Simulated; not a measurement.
# CdH2: the cost of one run

Program: an electronic-structure code. Level of theory: DFT PBE, scalar-relativistic, plane waves, PAW. These are calculated values, not measurements.

## (1) Starting point

It takes space group P-3m1 (No. 164, trigonal). The conventional cell has a = 3.833 Å, b = 3.833 Å, c = 2.749 Å, α = 90.00°, β = 90.00°, γ = 120.00°. Around Cd (site symmetry -3m) lie 12 H at 2.57 to 2.64 Å and 2 Cd at 2.75 Å. Around H (site symmetry 3m) lie 5 H at 2.22 to 2.75 Å and 6 Cd at 2.57 to 2.64 Å.

Coordinates:

```xyz
3
Lattice="3.8329 0.0000 0.0000 -1.9164 3.3194 0.0000 0.0000 0.0000 2.7486" Properties=species:S:1:pos:R:3 pbc="T T T"
Cd    0.0000    0.0000    0.0000
H     0.0000    2.2129    1.3147
H     1.9164    1.1065    1.4340
```

This is candidate A: YCd2 type (P-3m1, No. 164).

(A quick probe on a coarse mesh, which set the mesh and smearing, is not shown.)

## (3) A loose first relaxation (candidate A)

Input file input.yaml:

```yaml
crystal:
  lattice:
    - [3.8328617581, 0.0, 0.0]
    - [-1.9164308791, 3.3193556518, 0.0]
    - [0.0, 0.0, 2.7486366817]
  atoms:
    - { symbol: Cd, position: [0.0, 0.0, 0.0] }
    - { symbol: H, position: [0.3333333333, 0.6666666667, 0.4783] }
    - { symbol: H, position: [0.6666666667, 0.3333333333, 0.5217] }
basis:
  ecutwfc: 420
kpoints:
  mp_grid: { grid: [6, 6, 6] }
hamiltonian:
  xc: pbe
scf:
  occupations: { method: gaussian, width: 0.1 }
  lower_state_search: "off"
output:
  forces: true
  stress: true
  eigenvalues: true
relax:
  adjacent_minimum: "off"
  f_tol: 0.04
  max_steps: 70
  cell: { stress_tol: 0.4 }
```

Started as:

```
$ dft run input.yaml --threads 1 --pin off --max-ram 2560MiB --backend cpu --events-out ev --progress --plain --runs-dir out
```

Q: Estimate wall time and peak memory on 1 thread of Arm Neoverse V1, shared host.

About 28 s, with a peak of 0.3 GiB.
